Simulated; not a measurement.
# CoSi3Ni2: properties of a relaxed candidate, part 2 of 3

Aim: for this structure of CoSi3Ni2, get its elastic tensor and see how the gap depends on the level of theory.

DFT PBE, scalar-relativistic, plane waves, PAW. Earlier steps stand in the parts before.

## (3) Level of theory: LDA

input.yaml

```yaml
crystal:
  lattice:
    - [3.1847450483, 0.0, 0.0]
    - [0.0, 9.2103364989, 0.0]
    - [0.0, 0.0, 4.7285477462]
  atoms:
    - { symbol: Co, position: [0.5, 0.5, 0.6615304998] }
    - { symbol: Co, position: [0.0, 0.0, 0.3384695002] }
    - { symbol: Si, position: [0.5, 0.8397506903, 0.1564953466] }
    - { symbol: Si, position: [0.5, 0.1602493097, 0.1564953466] }
    - { symbol: Si, position: [0.5, 0.5, 0.1629943125] }
    - { symbol: Si, position: [0.0, 0.6602493097, 0.8435046534] }
    - { symbol: Si, position: [0.0, 0.0, 0.8370056875] }
    - { symbol: Si, position: [0.0, 0.3397506903, 0.8435046534] }
    - { symbol: Ni, position: [0.5, 0.827710211, 0.6618005497] }
    - { symbol: Ni, position: [0.5, 0.172289789, 0.6618005497] }
    - { symbol: Ni, position: [0.0, 0.672289789, 0.3381994503] }
    - { symbol: Ni, position: [0.0, 0.327710211, 0.3381994503] }
basis:
  ecutwfc: 420
kpoints:
  mp_grid: { grid: [12, 4, 8] }
  band_path:
    path:
      - [[0.0, 0.0, 0.0], [0.5, 0.0, 0.0], [0.5, 0.5, 0.0], [0.0, 0.5, 0.0], [0.0, 0.0, 0.0], [0.0, 0.0, 0.5], [0.5, 0.0, 0.5], [0.5, 0.5, 0.5], [0.0, 0.5, 0.5], [0.0, 0.0, 0.5]]
      - [[0.5, 0.0, 0.0], [0.5, 0.0, 0.5]]
      - [[0.0, 0.5, 0.0], [0.0, 0.5, 0.5]]
      - [[0.5, 0.5, 0.0], [0.5, 0.5, 0.5]]
    npoints: 10
hamiltonian:
  xc: lda
scf:
  occupations: { method: gaussian, width: 0.1 }
  n_extra_bands: 30
output:
  forces: true
  stress: true
  eigenvalues: true
  populations: true
  dos: { projected: true, de: 0.02, nscf_kmesh: { grid: [15, 5, 10] } }
  bader: false
```

Launch:

```sh
$ dft run input.yaml --threads 4 --pin off --max-ram 8192MiB --backend cpu --events-out ev --progress --plain --runs-dir out
```

Standard output:

```text
Warning: RAYON_NUM_THREADS=4 ignored (pool sized by the plan → 4); use --threads N
scf.n_extra_bands = 30 over 65 filled bands (N_el = 130.0): the run solves 95 bands
Engine: dft, aarch64-unknown-linux-gnu
Pseudopotentials: kind: paw
Pseudopotential: Co, paw, valence charge 17, recommended cutoff 420 eV (normal), Co.paw
Pseudopotential: Si, paw, valence charge 4, recommended cutoff 420 eV (normal), Si.paw
Pseudopotential: Ni, paw, valence charge 18, recommended cutoff 420 eV (normal), Ni.paw
Functional definition: SPW92
  exchange = slater_x
  correlation = pw_c
Crystal: 12 atoms, lattice volume = 138.700 Å³
Basis set: ecut = 420 eV, 2731 PW (Γ)
Bands: 95, of which v1, the nominal top of the filled ones, is band 65 counted from 1 (64 counted from 0)
Symmetry: 8 space group operations
Space group: Pmmn (ITA 59), of the structure as read, at distance tolerance 5.2e-5 Å
k-points: 105 of 384
Non-local potential: Co, projectors of the file, l = 0: 3, l = 1: 2, l = 2: 3, l = 3: 1
Non-local potential: Si, projectors of the file, l = 0: 2, l = 1: 2, l = 2: 2
Non-local potential: Ni, projectors of the file, l = 0: 3, l = 1: 2, l = 2: 3, l = 3: 1
PAW form: soft (Blöchl's): semilocal exchange-correlation on the pseudo side does not see the compensation charge
PAW frozen core: Co, regenerated for the run's functional, and the local potential with it (the file was generated under x = pbe(κ = 0.804, μ = 0.2195149727645171), c = pbe(β = 0.06672455060314922))
PAW frozen core: Si, regenerated for the run's functional, and the local potential with it (the file was generated under x = pbe(κ = 0.804, μ = 0.2195149727645171), c = pbe(β = 0.06672455060314922))
PAW frozen core: Ni, regenerated for the run's functional, and the local potential with it (the file was generated under x = pbe(κ = 0.804, μ = 0.2195149727645171), c = pbe(β = 0.06672455060314922))
PAW one-centre angular grid: Co, 590 points (default); XC on 64 Gauss nodes
PAW one-centre angular grid: Si, 110 points (default); XC on 64 Gauss nodes
PAW one-centre angular grid: Ni, 590 points (default); XC on 64 Gauss nodes
Initial density: superposition of atomic densities (neutral atoms: chi_scale 0, normalization atom), corrected by the library's trained network
Initial wavefunctions: pseudopotential atomic-orbital guess
Functional: x = slater, c = lda
SCF iter   1: F=—  HF=-36877.785122 eV  |F-HF|=—  |Δ(HF+E_count)|=         —  Δρ=9.38e-3  dr2=8.77e-2  ethr=1.77e-3  ⟨swp⟩=5.0  Hψ=38163  notcnv=0  defer=1133
preconditioner: auto → Kerker (q_TF=auto, 2.699 Å⁻¹)  [metal: Δε(μ)=0.009 eV  Ē_g=10.176 eV  σ=0.100 eV  W_gap=0.05  n_scr=44 (ndim 8)  ℏωp=28.6 eV  f_vac=0.000  D(μ)=2.48/eV (n_scr^D=10)]
SCF iter   2: F=—  HF=-36877.765597 eV  |F-HF|=—  |Δ(HF+E_count)|=   1.95e-2  Δρ=4.51e-3  dr2=3.51e-2  ethr=6.75e-5  ⟨swp⟩=2.1  Hψ=15170  notcnv=0  defer=1508
SCF iter   3: F=—  HF=-36877.758073 eV  |F-HF|=—  |Δ(HF+E_count)|=   7.52e-3  Δρ=1.32e-3  dr2=4.51e-3  ethr=2.70e-5  ⟨swp⟩=2.3  Hψ=13249  notcnv=0  defer=1508
SCF iter   4: F=—  HF=-36877.757148 eV  |F-HF|=—  |Δ(HF+E_count)|=   9.25e-4  Δρ=3.73e-4  dr2=2.18e-4  ethr=3.47e-6  ⟨swp⟩=2.0  Hψ=11285  notcnv=0  defer=1508
SCF iter   5: F=—  HF=-36877.757095 eV  |F-HF|=—  |Δ(HF+E_count)|=   5.27e-5  Δρ=1.23e-4  dr2=2.51e-5  ethr=1.68e-7  ⟨swp⟩=2.1  Hψ=13108  notcnv=0  defer=1508
SCF iter   6: F=—  HF=-36877.757103 eV  |F-HF|=—  |Δ(HF+E_count)|=   7.22e-6  Δρ=2.73e-5  dr2=7.81e-7  ethr=1.93e-8  ⟨swp⟩=2.0  Hψ=11811  notcnv=0  defer=1508
SCF iter   7: F=-36877.757102 eV  HF=-36877.757102 eV  |F-HF|=5.18e-8  |Δ(HF+E_count)|=   1.88e-7  Δρ=7.02e-6  dr2=4.69e-8  ethr=7.69e-11  ⟨swp⟩=11.7  Hψ=57627  notcnv=0
SCF 1 converged in 7 iterations: F = -36877.757102 eV  dr2 = 4.69e-8
NSCF: frozen V_eff on 124 k-points
NSCF: frozen V_eff on 144 k-points
SCF converged after 7 iterations
Free energy (F): -36877.757102 eV
Harris-Foulkes:  -36877.757102 eV  (|F-HF|=5.18e-8)
Internal energy: -36877.744809 eV  (E = F + TS)
E sigma→0 (E₀):  -36877.750956 eV
Entropy (-TS):   -0.012293 eV (-1.024 meV/atom)
Fermi energy:    15.073726 eV
--- Per-component energies (eV) ---
  E_band       = -1752.139892
  E_kinetic    = 2321.825498
  E_local      = -25260.630914  (includes V_loc(G=0)·N_el)
  E_nonlocal   = 3634.563241
  E_hartree    = 10909.411719
  E_xc         = -997.934084
  E_vxc        = -1150.539554  (∫ρ·V_xc dr)
  E_paw        = -12083.031029  (= ΣΔE_a)
  E_vpaw       = -3116.157965  (= ΣTr[D̂ρ^β])
  E_aug_tail   = 0.001693  (compensation charges beyond the density's cutoff)
  E_ewald      = -15405.029901
  E_core_change = 3.078967  (= ΣΔE_core)
  E_smearing   = -0.012293  (= −TS)
  E_closure    = 0.000000  (closes the sum)
  Σ components = -36877.757102   (vs F -36877.757102, Δ=0.00e0)
--- Forces (eV/Å), atoms counted from 1 ---
  atom   1  Co     0.00000000     0.00000000     0.12443882
  atom   2  Co     0.00000000     0.00000000    -0.12443882
  atom   3  Si     0.00000000     0.01029422     0.26480594
  atom   4  Si     0.00000000    -0.01029422     0.26480594
  atom   5  Si     0.00000000     0.00000000     0.25466946
  atom   6  Si     0.00000000    -0.01029422    -0.26480594
  atom   7  Si     0.00000000     0.00000000    -0.25466946
  atom   8  Si     0.00000000     0.01029422    -0.26480594
  atom   9  Ni     0.00000000    -0.02761939     0.07238821
  atom  10  Ni     0.00000000     0.02761939     0.07238821
  atom  11  Ni     0.00000000     0.02761939    -0.07238821
  atom  12  Ni     0.00000000    -0.02761939    -0.07238821
  max |Σ_I F_I| component: 2.78e-17 eV/Å
--- Stress (GPa, compression-positive) ---
      -10.652064       0.000000       0.000000
        0.000000     -10.289028       0.000000
        0.000000       0.000000     -12.715462
  P = ⅓ Tr σ = -11.2189 GPa (-112.189 kbar)
--- Band table (eV; the first three rows and the last of 105) ---
  k-point 0: bands = ["-87.6211", "-87.6209", "-87.6156", "-87.6155", "-78.7878", "-78.7878", "-48.5682", "-48.5679", "-48.5495", "-48.5492", "-48.4309", "-48.4306", "-48.4106", "-48.4104", "-48.3988", "-48.3953", "-48.3842", "-48.3808", "-42.6283", "-42.6283", "-42.4588", "-42.4588", "-42.4569", "-42.4568", "1.7251", "3.3168", "3.5071", "7.3932", "7.5957", "7.6248", "9.0789", "9.5727", "9.6337", "10.2423", "10.3093", "11.4981", "11.9926", "12.0338", "12.0687", "12.0777", "12.1390", "12.1529", "12.2228", "12.2434", "12.2963", "12.6053", "12.7120", "12.8381", "12.9009", "12.9118", "12.9269", "13.1089", "13.1252", "13.2098", "13.3603", "13.4418", "13.4479", "13.4757", "13.7245", "13.8392", "13.8450", "13.8735", "14.0063", "14.2879", "14.6851", "15.1427", "15.9760", "17.4951", "17.8201", "18.0027", "18.0943", "18.2958", "18.3748", "19.1445", "20.4150", "20.6113", "20.7663", "21.2330", "21.4080", "21.5732", "21.9227", "23.4254", "24.3602", "24.4200", "24.4646", "24.4875", "24.6676", "25.0901", "25.2157", "25.5911", "25.7714", "25.8147", "25.8336", "26.0569", "26.1533"]
  k-point 1: bands = ["-87.6211", "-87.6209", "-87.6156", "-87.6155", "-78.7878", "-78.7878", "-48.5682", "-48.5679", "-48.5496", "-48.5493", "-48.4309", "-48.4306", "-48.4106", "-48.4104", "-48.3988", "-48.3953", "-48.3842", "-48.3808", "-42.6283", "-42.6283", "-42.4588", "-42.4588", "-42.4569", "-42.4568", "1.8073", "3.3903", "3.5849", "6.8850", "7.5762", "7.6029", "9.0217", "9.0851", "9.4174", "10.7064", "10.7210", "11.5161", "11.6001", "11.6960", "11.9420", "12.0605", "12.2056", "12.2137", "12.2598", "12.2949", "12.3819", "12.6029", "12.7819", "12.9342", "12.9417", "12.9427", "12.9885", "13.1119", "13.1699", "13.3223", "13.3705", "13.4126", "13.4255", "13.4684", "13.7443", "13.7570", "13.8738", "14.0842", "14.2101", "14.3337", "14.8937", "15.3727", "16.1863", "17.4658", "17.5703", "17.6002", "17.8786", "19.0540", "19.2527", "19.2794", "20.3969", "20.5511", "20.7275", "20.7763", "21.4078", "21.5114", "21.5688", "22.9213", "23.7333", "23.8023", "24.3116", "24.3665", "24.8531", "25.0202", "25.1644", "25.5026", "25.6950", "25.8057", "26.4643", "26.5008", "26.9923"]
  k-point 2: bands = ["-87.6211", "-87.6209", "-87.6156", "-87.6154", "-78.7878", "-78.7878", "-48.5681", "-48.5678", "-48.5497", "-48.5495", "-48.4308", "-48.4306", "-48.4107", "-48.4104", "-48.3988", "-48.3953", "-48.3842", "-48.3808", "-42.6284", "-42.6284", "-42.4588", "-42.4588", "-42.4569", "-42.4568", "2.0357", "3.5912", "3.7999", "6.0043", "7.3439", "7.3512", "8.5730", "8.5863", "9.8589", "10.9493", "11.1585", "11.1899", "11.2022", "11.6242", "11.8368", "11.9177", "12.1249", "12.1610", "12.2961", "12.3244", "12.5366", "12.5745", "12.8812", "12.9169", "12.9234", "13.0185", "13.0295", "13.0869", "13.1746", "13.2945", "13.3844", "13.4743", "13.4990", "13.6024", "13.7820", "13.7841", "13.8780", "14.3499", "14.5319", "15.0886", "15.1991", "15.9507", "16.7278", "17.5966", "17.6806", "17.7812", "18.0464", "18.9018", "19.8396", "20.2291", "20.2658", "20.3608", "20.6317", "20.7314", "20.8003", "21.3103", "21.5023", "21.9065", "22.8245", "22.9891", "23.7536", "23.7647", "24.3812", "24.5412", "25.2550", "25.8470", "25.9445", "26.5716", "26.6961", "26.7297", "27.2505"]
  k-point 104: bands = ["-87.6180", "-87.6180", "-87.6179", "-87.6179", "-78.7872", "-78.7872", "-48.5590", "-48.5590", "-48.5588", "-48.5588", "-48.4293", "-48.4293", "-48.4292", "-48.4292", "-48.3882", "-48.3882", "-48.3851", "-48.3851", "-42.6277", "-42.6277", "-42.4706", "-42.4706", "-42.4558", "-42.4558", "6.0009", "6.0009", "6.1499", "6.1499", "8.2085", "8.2085", "8.7411", "8.7411", "8.8425", "8.8425", "8.9412", "8.9412", "10.7536", "10.7536", "11.6516", "11.6516", "11.8497", "11.8497", "11.9442", "11.9442", "12.0399", "12.0399", "12.0934", "12.0934", "12.8547", "12.8547", "12.8753", "12.8753", "13.1115", "13.1115", "13.6743", "13.6743", "13.7554", "13.7554", "13.9138", "13.9138", "14.1615", "14.1615", "14.1938", "14.1938", "14.5896", "14.5896", "15.5410", "15.5410", "16.7266", "16.7266", "17.6837", "17.6837", "17.9872", "17.9872", "20.3938", "20.3938", "20.5611", "20.5611", "22.4132", "22.4132", "22.6259", "22.6259", "23.2110", "23.2110", "23.2683", "23.2683", "23.6507", "23.6507", "24.6735", "24.6735", "25.7496", "25.7496", "25.9334", "25.9334", "26.0657"]
--- Löwdin populations: 12 sites ---
  site symbol       q [e]
     0     Co     16.6772
     1     Co     16.6772
     2     Si      4.1763
     3     Si      4.1763
     4     Si      4.1611
     5     Si      4.1763
     6     Si      4.1611
     7     Si      4.1763
     8     Ni     17.5321
     9     Ni     17.5321
    10     Ni     17.5321
    11     Ni     17.5321
  spilling = 0.011462 (of n_electrons = 130.000000)
```

Wall time 84 s (4 threads of Arm Neoverse V1, shared host); peak memory 1.6 GiB.

Site by site:

```tsv
atom	Löwdin electrons
Co1	16.68
Co2	16.68
Si3	4.18
Si4	4.18
Si5	4.16
Si6	4.18
Si7	4.16
Si8	4.18
Ni9	17.53
Ni10	17.53
Ni11	17.53
Ni12	17.53
```

The Löwdin counts miss 1.49 of the 130 electrons, which the atomic orbitals do not span, so they are no charges.

From bands.tsv, the levels nearest the Fermi level at the path's corners, in eV from the Fermi level:

```tsv
point	band 63	band 64	band 65	band 66	band 67	band 68	band 69	band 70
Γ	-1.07	-0.79	-0.39	0.07	0.90	2.42	2.75	2.93
X	-0.74	-0.74	-0.50	-0.50	1.18	1.18	1.52	1.52
S	-0.91	-0.91	-0.56	-0.56	1.97	1.97	2.04	2.04
Y	-1.00	-1.00	-0.18	-0.18	0.98	0.98	2.26	2.26
Γ	-1.07	-0.79	-0.39	0.07	0.90	2.42	2.75	2.93
Z	-0.57	0.10	2.28	2.49	2.85	3.03	3.13	3.31
U	-0.78	-0.78	-0.45	-0.45	0.79	0.79	0.89	0.89
R	-0.88	-0.88	-0.48	-0.48	0.47	0.47	1.65	1.65
T	0.55	0.55	1.83	1.83	2.47	2.47	3.29	3.29
Z	-0.57	0.10	2.28	2.49	2.85	3.03	3.13	3.31
X	-0.74	-0.74	-0.50	-0.50	1.18	1.18	1.52	1.52
U	-0.78	-0.78	-0.45	-0.45	0.79	0.79	0.89	0.89
Y	-1.00	-1.00	-0.18	-0.18	0.98	0.98	2.26	2.26
T	0.55	0.55	1.83	1.83	2.47	2.47	3.29	3.29
S	-0.91	-0.91	-0.56	-0.56	1.97	1.97	2.04	2.04
R	-0.88	-0.88	-0.48	-0.48	0.47	0.47	1.65	1.65
```

Counts of states by energy window (eV from the Fermi level), total and by projection:

```
from  to  total  Co 3d  Si 3s  Si 3p  Ni 3d
  -8  -7   3.19   0.19   1.69   0.65   0.39
  -7  -6   1.60   0.08   0.18   0.90   0.18
  -6  -5   5.38   0.44   0.49   2.80   1.12
  -5  -4   5.07   0.57   0.36   2.01   1.75
  -4  -3  13.62   1.86   0.31   2.74   7.99
  -3  -2  18.71   3.76   0.21   2.60  11.55
  -2  -1  16.58   5.21   0.17   1.02   9.70
  -1   0   9.05   4.06   0.33   1.34   2.89
   0   1   2.95   0.82   0.26   0.98   0.69
   1   2   4.71   0.85   0.59   1.76   1.10
   2   3   5.38   0.69   0.77   2.14   0.78
   3   4   4.96   0.42   0.58   2.29   0.46
   4   5   4.55   0.24   0.47   2.15   0.29
   5   6   4.99   0.19   0.37   2.17   0.23
```

Below -8 eV lie 57 or so more states.

(Continued in part 3 of 3.)
